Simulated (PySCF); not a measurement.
# Dy(OCH3)3: forces at shaken geometries

Aim: move all atoms of relaxed Dy(OCH3)3 at random and read energies and forces. It is a constructed species; whether it can be made isn't addressed.

Computed with PySCF 2.14.0. Level: B3LYP, Dy lcecp-1-SVP with ECP55, O def2-SVP, C def2-SVP, H def2-SVP; scalar-relativistic core potentials, no spin–orbit coupling.

2 further runs of the same task are left out: 1 for a known fault of the program, 1 that didn't finish.

## (1) The system as given

16 atoms, charge 0, spin multiplicity 1.

Bond lengths: Dy1–O2 2.067 Å, Dy1–O7 2.067 Å, Dy1–O12 2.067 Å, O2–C3 1.388 Å, C3–H4 1.109 Å, C3–H5 1.109 Å, C3–H6 1.109 Å, O7–C8 1.388 Å, C8–H9 1.109 Å, C8–H10 1.109 Å, C8–H11 1.109 Å, O12–C13 1.388 Å, C13–H14 1.109 Å, C13–H15 1.109 Å, C13–H16 1.109 Å. Angles: O2–Dy1–O7 120.0°, O2–Dy1–O12 120.0°, O7–Dy1–O12 120.0°, Dy1–O2–C3 179.6°, O2–C3–H4 111.8°, O2–C3–H5 111.9°, O2–C3–H6 112.1°, H4–C3–H5 106.7°, H4–C3–H6 106.9°, H5–C3–H6 107.1°, Dy1–O7–C8 179.6°, O7–C8–H9 111.8°, O7–C8–H10 111.9°, O7–C8–H11 112.1°, H9–C8–H10 106.7°, H9–C8–H11 106.9°, H10–C8–H11 107.1°, Dy1–O12–C13 179.6° and more.

Geometry (Å):

```
Dy    0.00000    0.00000   -0.01272
O     2.06650    0.00415   -0.00176
C     3.45414   -0.00068    0.01064
H     3.87560    0.29968   -0.97010
H     3.86374    0.70318    0.76341
H     3.86536   -1.00367    0.24515
O    -1.03684    1.78757   -0.00176
C    -1.72648    2.99171    0.01064
H    -2.19733    3.20653   -0.97010
H    -2.54084    2.99451    0.76341
H    -1.06347    3.84933    0.24515
O    -1.02966   -1.79172   -0.00176
C    -1.72765   -2.99103    0.01064
H    -1.67827   -3.50621   -0.97010
H    -1.32290   -3.69769    0.76341
H    -2.80188   -2.84566    0.24515
```

Formal oxidation states: Dy +3. Each metal's 9 4f electrons lie in its core potential, so multiplicities, spins and levels count the valence alone. An earlier session relaxed this geometry at B3LYP, Dy lcecp-1-SVP with ECP55, O def2-SVP, C def2-SVP, H def2-SVP (singlet, point group C3).

Its energy there is -382.400026 Eh.

## (2) Atoms moved at random, σ = 0.1 Å

Contents of run.py (the lines that set the calculation):

```python
mol = gto.M(atom='''
Dy    -0.04496     0.02064    -0.01585
O      2.14918    -0.06855    -0.14268
C      3.61970     0.06153     0.01654
H      3.81861     0.36127    -0.83529
H      3.84309     0.71119     0.66835
H      3.82512    -1.21787     0.28064
O     -1.03632     1.89817    -0.01262
C     -1.76881     3.07692     0.03870
H     -2.20105     3.20873    -0.90018
H     -2.66223     3.07994     0.63117
H     -1.04733     3.78774     0.13379
O     -1.00072    -1.70926     0.12266
C     -1.70147    -2.89740     0.03627
H     -1.60177    -3.49520    -0.99974
H     -1.29053    -3.79286     0.76245
H     -2.90050    -3.02500     0.34508''',
    basis={'Dy': 'lcecp-1-SVP', 'O': 'def2-SVP', 'C': 'def2-SVP', 'H': 'def2-SVP'},
    ecp={'Dy': 'lcecp-1-SVP'},
    charge=0, spin=0)
mf = dft.RKS(mol, xc='B3LYP')
mf.grids.atom_grid = (50, 194)  # f atoms: unpruned, at least (60, 302)
mf = mf.density_fit()  # fitting sets: Dy AutoAux, O def2-universal-JKFIT, C def2-universal-JKFIT, H def2-universal-JKFIT
mf.conv_tol = 1e-08; mf.max_cycle = 55
mf.kernel(dm0)  # dm0: the density of the relaxed state
```

On the command line:

```bash
$ OMP_NUM_THREADS=4 python run.py
```

The program printed:

```text
init E= -382.173068476106
  HOMO = -0.267281756728163  LUMO = -0.106140771293482  gap/eV = 4.38487
cycle= 1 E= -382.233918741935  delta_E= -0.0609  |g|= 0.306  |ddm|= 0.718
  HOMO = -0.157060199427225  LUMO = -0.0700888061083305  gap/eV = 2.36661
cycle= 2 E= -382.165801785887  delta_E= 0.0681  |g|= 0.658  |ddm|= 0.745
  HOMO = -0.230451790236475  LUMO = -0.0670230482099896  gap/eV = 4.44712
cycle= 3 E= -382.255282011996  delta_E= -0.0895  |g|= 0.0985  |ddm|= 0.503
  HOMO = -0.223857934193516  LUMO = -0.0688775362622742  gap/eV = 4.21723
cycle= 4 E= -382.257335464699  delta_E= -0.00205  |g|= 0.0266  |ddm|= 0.0901
  HOMO = -0.225687214210144  LUMO = -0.0697041612121936  gap/eV = 4.24452
cycle= 5 E= -382.257489539753  delta_E= -0.000154  |g|= 0.00605  |ddm|= 0.0227
  HOMO = -0.225491371462354  LUMO = -0.0696196843493162  gap/eV = 4.24148
cycle= 6 E= -382.25749305492  delta_E= -3.52e-06  |g|= 0.00443  |ddm|= 0.00747
  HOMO = -0.225518229603033  LUMO = -0.0696322023383082  gap/eV = 4.24187
cycle= 7 E= -382.257497232401  delta_E= -4.18e-06  |g|= 0.000558  |ddm|= 0.00362
  HOMO = -0.22557646922675  LUMO = -0.0696467329086126  gap/eV = 4.24306
cycle= 8 E= -382.257497291233  delta_E= -5.88e-08  |g|= 0.000214  |ddm|= 0.000536
  HOMO = -0.225589877272179  LUMO = -0.0696417421529958  gap/eV = 4.24356
cycle= 9 E= -382.257497301312  delta_E= -1.01e-08  |g|= 6.88e-05  |ddm|= 0.000213
  HOMO = -0.22559039879368  LUMO = -0.0696409515878784  gap/eV = 4.24360
cycle= 10 E= -382.25749730213  delta_E= -8.17e-10  |g|= 2.9e-05  |ddm|= 7.04e-05
  HOMO = -0.225586576013071  LUMO = -0.0696421642294709  gap/eV = 4.24346
Extra cycle  E= -382.257497301711  delta_E= 4.18e-10  |g|= 5.41e-05  |ddm|= 6.46e-05
converged SCF energy = -382.257497301711
```

It took 8.2 s on 4 threads of Arm Neoverse V1, shared host.

It gives: E = -382.257497 Eh (+3.878 eV from the relaxed state), HOMO -6.14 eV, LUMO -1.90 eV, Mulliken charge on Dy1 +1.14 e, largest force component 12.372 eV/Å. 

```
atom      Fx       Fy  Fz (eV/Å)
 Dy1   2.681    2.619     -0.252
  O2  -1.057    0.874      0.897
  C3  -7.400  -12.372      2.913
  H4   3.533    2.511     -9.053
  H5   2.084    4.958      6.088
  H6   0.803    4.088     -0.690
  O7   0.249   -2.156      0.543
  C8  -0.159   -2.935     -0.766
  H9  -0.920    0.654     -2.565
 H10  -0.388    0.092      1.682
 H11   1.618    3.357      1.115
 O12  -2.067   -2.381     -0.029
 C13  -1.006   -4.518      0.566
 H14  -0.228    1.681      1.575
 H15  -0.378    2.162     -1.164
 H16   2.636    1.366     -0.860
```

## (3) Atoms moved at random, σ = 0.03 Å

Contents of run.py (the lines that set the calculation):

```python
mol = gto.M(atom='''
Dy    -0.02493    -0.00628    -0.03720
O      2.10157     0.03321    -0.02036
C      3.45751    -0.05434     0.02647
H      3.87866     0.28401    -0.97173
H      3.84528     0.71871     0.75424
H      3.84528    -0.94541     0.26828
O     -1.04972     1.75656     0.06509
C     -1.70903     3.02976     0.01016
H     -2.17296     3.18818    -0.97384
H     -2.55675     3.03985     0.76026
H     -1.10544     3.84681     0.26858
O     -0.95876    -1.80941    -0.05402
C     -1.74198    -3.00010     0.03625
H     -1.66595    -3.51326    -1.01335
H     -1.32470    -3.69289     0.74915
H     -2.81807    -2.87540     0.26132''',
    basis={'Dy': 'lcecp-1-SVP', 'O': 'def2-SVP', 'C': 'def2-SVP', 'H': 'def2-SVP'},
    ecp={'Dy': 'lcecp-1-SVP'},
    charge=0, spin=0)
mf = dft.RKS(mol, xc='B3LYP')
mf.grids.atom_grid = (50, 194)  # f atoms: unpruned, at least (60, 302)
mf = mf.density_fit()  # fitting sets: Dy AutoAux, O def2-universal-JKFIT, C def2-universal-JKFIT, H def2-universal-JKFIT
mf.conv_tol = 1e-08; mf.max_cycle = 55
mf.kernel(dm0)  # dm0: the density of the relaxed state
```

On the command line:

```bash
$ OMP_NUM_THREADS=4 python run.py
```

The program printed:

```text
init E= -382.363145563775
  HOMO = -0.24269783827147  LUMO = -0.0709055489725721  gap/eV = 4.67471
cycle= 1 E= -382.375590691286  delta_E= -0.0124  |g|= 0.0816  |ddm|= 0.328
  HOMO = -0.233569081685173  LUMO = -0.0639820641395765  gap/eV = 4.61470
cycle= 2 E= -382.374716092506  delta_E= 0.000875  |g|= 0.11  |ddm|= 0.157
  HOMO = -0.23641160880939  LUMO = -0.0644857129986072  gap/eV = 4.67834
cycle= 3 E= -382.377102178843  delta_E= -0.00239  |g|= 0.0295  |ddm|= 0.0954
  HOMO = -0.236458141852717  LUMO = -0.0652373806687976  gap/eV = 4.65915
cycle= 4 E= -382.377269365735  delta_E= -0.000167  |g|= 0.00587  |ddm|= 0.0235
  HOMO = -0.236551383605597  LUMO = -0.0653258411378665  gap/eV = 4.65928
cycle= 5 E= -382.377276873064  delta_E= -7.51e-06  |g|= 0.00118  |ddm|= 0.00498
  HOMO = -0.236704480845653  LUMO = -0.0652952636709934  gap/eV = 4.66428
cycle= 6 E= -382.377276964014  delta_E= -9.1e-08  |g|= 0.00104  |ddm|= 0.00152
  HOMO = -0.236584054092514  LUMO = -0.0653005330355967  gap/eV = 4.66086
cycle= 7 E= -382.37727718494  delta_E= -2.21e-07  |g|= 0.000137  |ddm|= 0.000863
  HOMO = -0.236598932891368  LUMO = -0.0653050581678549  gap/eV = 4.66114
cycle= 8 E= -382.377277189192  delta_E= -4.25e-09  |g|= 2.74e-05  |ddm|= 0.000154
  HOMO = -0.236596443463296  LUMO = -0.0653020562601583  gap/eV = 4.66116
Extra cycle  E= -382.377277189135  delta_E= 5.68e-11  |g|= 3.36e-05  |ddm|= 5.69e-05
converged SCF energy = -382.377277189135
```

Run time: 7.8 s. Hardware: 4 threads of Arm Neoverse V1, shared host.

Result: E = -382.377277 Eh (+0.619 eV from the relaxed state), HOMO -6.44 eV, LUMO -1.78 eV, Mulliken charge on Dy1 +1.14 e, largest force component 5.676 eV/Å. 

```
atom      Fx      Fy  Fz (eV/Å)
 Dy1   1.576   0.247      0.005
  O2  -2.196  -0.520      0.084
  C3  -0.513   5.676     -1.507
  H4   0.097  -0.445      0.574
  H5   0.157  -0.526     -0.226
  H6   1.558  -4.199      1.069
  O7  -0.634   1.715     -0.185
  C8  -1.730  -2.984      0.565
  H9   0.070   0.114     -0.211
 H10   0.445  -0.002     -0.501
 H11   1.568   1.490      0.313
 O12  -1.426  -1.337      0.548
 C13   0.937   0.424     -2.814
 H14  -0.367   0.455      1.579
 H15   0.364  -0.530      0.678
 H16   0.095   0.424      0.028
```

## (4) Atoms moved at random, σ = 0.06 Å

Contents of run.py (the lines that set the calculation):

```python
mol = gto.M(atom='''
Dy    -0.00043    -0.01632     0.06810
O      2.12806     0.01974    -0.12258
C      3.40000    -0.04665     0.02087
H      3.84835     0.41665    -1.06741
H      3.88299     0.69793     0.87606
H      3.86040    -1.03383     0.29681
O     -0.98032     1.71130     0.04383
C     -1.67623     3.03394     0.04536
H     -2.19783     3.27490    -1.03400
H     -2.47948     3.10004     0.77579
H     -1.09818     3.81775     0.33050
O     -1.04531    -1.89868    -0.02893
C     -1.75327    -2.94989    -0.00953
H     -1.69449    -3.51115    -1.05120
H     -1.34597    -3.68724     0.79571
H     -2.84828    -2.92846     0.18988''',
    basis={'Dy': 'lcecp-1-SVP', 'O': 'def2-SVP', 'C': 'def2-SVP', 'H': 'def2-SVP'},
    ecp={'Dy': 'lcecp-1-SVP'},
    charge=0, spin=0)
mf = dft.RKS(mol, xc='B3LYP')
mf.grids.atom_grid = (50, 194)  # f atoms: unpruned, at least (60, 302)
mf = mf.density_fit()  # fitting sets: Dy AutoAux, O def2-universal-JKFIT, C def2-universal-JKFIT, H def2-universal-JKFIT
mf.conv_tol = 1e-08; mf.max_cycle = 55
mf.kernel(dm0)  # dm0: the density of the relaxed state
```

On the command line:

```bash
$ OMP_NUM_THREADS=4 python run.py
```

The program printed:

```text
init E= -382.285393893455
  HOMO = -0.270060842179498  LUMO = -0.106511580854537  gap/eV = 4.45040
cycle= 1 E= -382.320654935757  delta_E= -0.0353  |g|= 0.151  |ddm|= 0.625
  HOMO = -0.223614059558413  LUMO = -0.0828509990774826  gap/eV = 3.83036
cycle= 2 E= -382.321164372338  delta_E= -0.000509  |g|= 0.157  |ddm|= 0.283
  HOMO = -0.231214887588819  LUMO = -0.0782824262263233  gap/eV = 4.16150
cycle= 3 E= -382.326379530744  delta_E= -0.00522  |g|= 0.0561  |ddm|= 0.164
  HOMO = -0.233170263916969  LUMO = -0.0779992006047365  gap/eV = 4.22242
cycle= 4 E= -382.326985602953  delta_E= -0.000606  |g|= 0.0167  |ddm|= 0.0512
  HOMO = -0.233505852905142  LUMO = -0.0784203323425388  gap/eV = 4.22009
cycle= 5 E= -382.327041390753  delta_E= -5.58e-05  |g|= 0.00187  |ddm|= 0.0129
  HOMO = -0.233755474390068  LUMO = -0.0785595800304471  gap/eV = 4.22310
cycle= 6 E= -382.327042013119  delta_E= -6.22e-07  |g|= 0.00117  |ddm|= 0.00235
  HOMO = -0.233703481154956  LUMO = -0.0785331529597428  gap/eV = 4.22240
cycle= 7 E= -382.327042243067  delta_E= -2.3e-07  |g|= 0.000509  |ddm|= 0.00114
  HOMO = -0.23370592759623  LUMO = -0.0785195585172218  gap/eV = 4.22284
cycle= 8 E= -382.327042296338  delta_E= -5.33e-08  |g|= 5.38e-05  |ddm|= 0.000462
  HOMO = -0.233703619920195  LUMO = -0.078524572615656  gap/eV = 4.22264
cycle= 9 E= -382.327042297194  delta_E= -8.56e-10  |g|= 1.11e-05  |ddm|= 8.28e-05
  HOMO = -0.233703000016672  LUMO = -0.0785221265995624  gap/eV = 4.22269
Extra cycle  E= -382.32704229719  delta_E= 4.21e-12  |g|= 1.49e-05  |ddm|= 3.03e-05
converged SCF energy = -382.32704229719
```

Run time: 8 s. Hardware: 4 threads of Arm Neoverse V1, shared host.

It gives: E = -382.327042 Eh (+1.986 eV from the relaxed state), HOMO -6.36 eV, LUMO -2.14 eV, Mulliken charge on Dy1 +1.20 e, largest force component 6.527 eV/Å. 

```
atom      Fx      Fy  Fz (eV/Å)
 Dy1   0.959  -2.088     -0.377
  O2  -5.424  -0.337      0.746
  C3   5.776   2.896     -1.026
  H4   0.057  -1.423      2.607
  H5  -1.012  -1.237     -1.597
  H6  -0.247   0.106     -0.525
  O7  -1.973   3.818      0.150
  C8  -2.271  -3.936     -3.297
  H9   1.393  -0.652      2.365
 H10  -0.633  -0.732      0.324
 H11   2.859   2.573      0.505
 O12   2.917   6.228      0.214
 C13  -1.492  -6.527     -0.697
 H14  -0.151   0.326      1.468
 H15  -0.615   0.285     -0.972
 H16  -0.144   0.700      0.111
```

## (5) Results

| σ (Å) | energy rise (eV) | harmonic estimate −½ F·u (eV) | largest force component (eV/Å) |
| --- | --- | --- | --- |
| 0.1 | 3.878 | 3.903 | 12.37 |
| 0.03 | 0.619 | 0.643 | 5.68 |
| 0.06 | 1.986 | 1.943 | 6.53 |

Every displacement raises the energy. For a harmonic well the rise equals −½ F·u; the two differ by at most 4 % here (a move with σ = 0.03 Å), from anharmonicity, the grid and the small forces left at the relaxed point. The bases are small and lack diffuse functions. Spin–orbit coupling is left out.
